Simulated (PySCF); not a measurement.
# C2O4Pb (Pb(ox)): the cost of one run

The runs use PySCF 2.14.0; PBE0, Pb def2-SVP with ECP60, O def2-SVP, C def2-SVP; scalar-relativistic core potentials, no spin–orbit coupling.

1 further run of the same task is left out (for a known fault of the program).

## Step 1: Starting geometry

7 atoms, charge 0, spin multiplicity 1.

Bond lengths: Pb1–O2 2.430 Å, Pb1–O3 2.430 Å, O2–C4 1.275 Å, O3–C5 1.275 Å, C4–C5 1.560 Å, C4–O6 1.239 Å, C5–O7 1.239 Å. Angles: O2–Pb1–O3 66.4°, Pb1–O2–C4 121.3°, Pb1–O3–C5 121.3°, O2–C4–C5 115.6°, O2–C4–O6 127.0°, C5–C4–O6 117.4°, O3–C5–C4 115.6°, O3–C5–O7 127.0°, C4–C5–O7 117.4°.

As a file:

```mol
C2O4Pb
  3D, bonds by distance, orders not assigned

  7  7  0  0  0  0  0  0  0  0999 V2000
    0.0000    0.0000    0.0000 Pb  0  0
    1.3300    0.0000    2.0337 O   0  0
   -1.3300    0.0000    2.0337 O   0  0
    0.7800    0.0000    3.1837 C   0  0
   -0.7800    0.0000    3.1837 C   0  0
    1.3500    0.0000    4.2837 O   0  0
   -1.3500    0.0000    4.2837 O   0  0
  1  2  8  0
  1  3  8  0
  2  4  8  0
  3  5  8  0
  4  5  8  0
  4  6  8  0
  5  7  8  0
M  END
```

Formal oxidation states: Pb +2. Ligands: ox is oxalate.

## Step 2: SCF at the start, singlet

The input, run.py (the lines that set the calculation):

```python
mol = gto.M(atom='''
Pb     0.00000     0.00000     0.00000
O      1.33000     0.00000     2.03370
O     -1.33000     0.00000     2.03370
C      0.78000     0.00000     3.18370
C     -0.78000     0.00000     3.18370
O      1.35000     0.00000     4.28370
O     -1.35000     0.00000     4.28370''',
    basis={'Pb': 'def2-SVP', 'O': 'def2-SVP', 'C': 'def2-SVP'},
    ecp={'Pb': 'def2-SVP'},
    charge=0, spin=0)
mf = dft.RKS(mol, xc='PBE0')
mf.grids.atom_grid = (50, 194)
mf = mf.density_fit()  # fitting sets: Pb def2-universal-JKFIT, O def2-universal-JKFIT, C def2-universal-JKFIT
mf.conv_tol = 1e-08; mf.max_cycle = 55
mf.kernel(dm0)  # dm0: free metal ions and neutral atoms
```

Run with:

```bash
$ OMP_NUM_THREADS=2 python run.py
```

Q: Estimate wall time and peak memory on 2 threads of Arm Neoverse V1, shared host.

About 3.2 s, with a peak of 0.5 GiB.
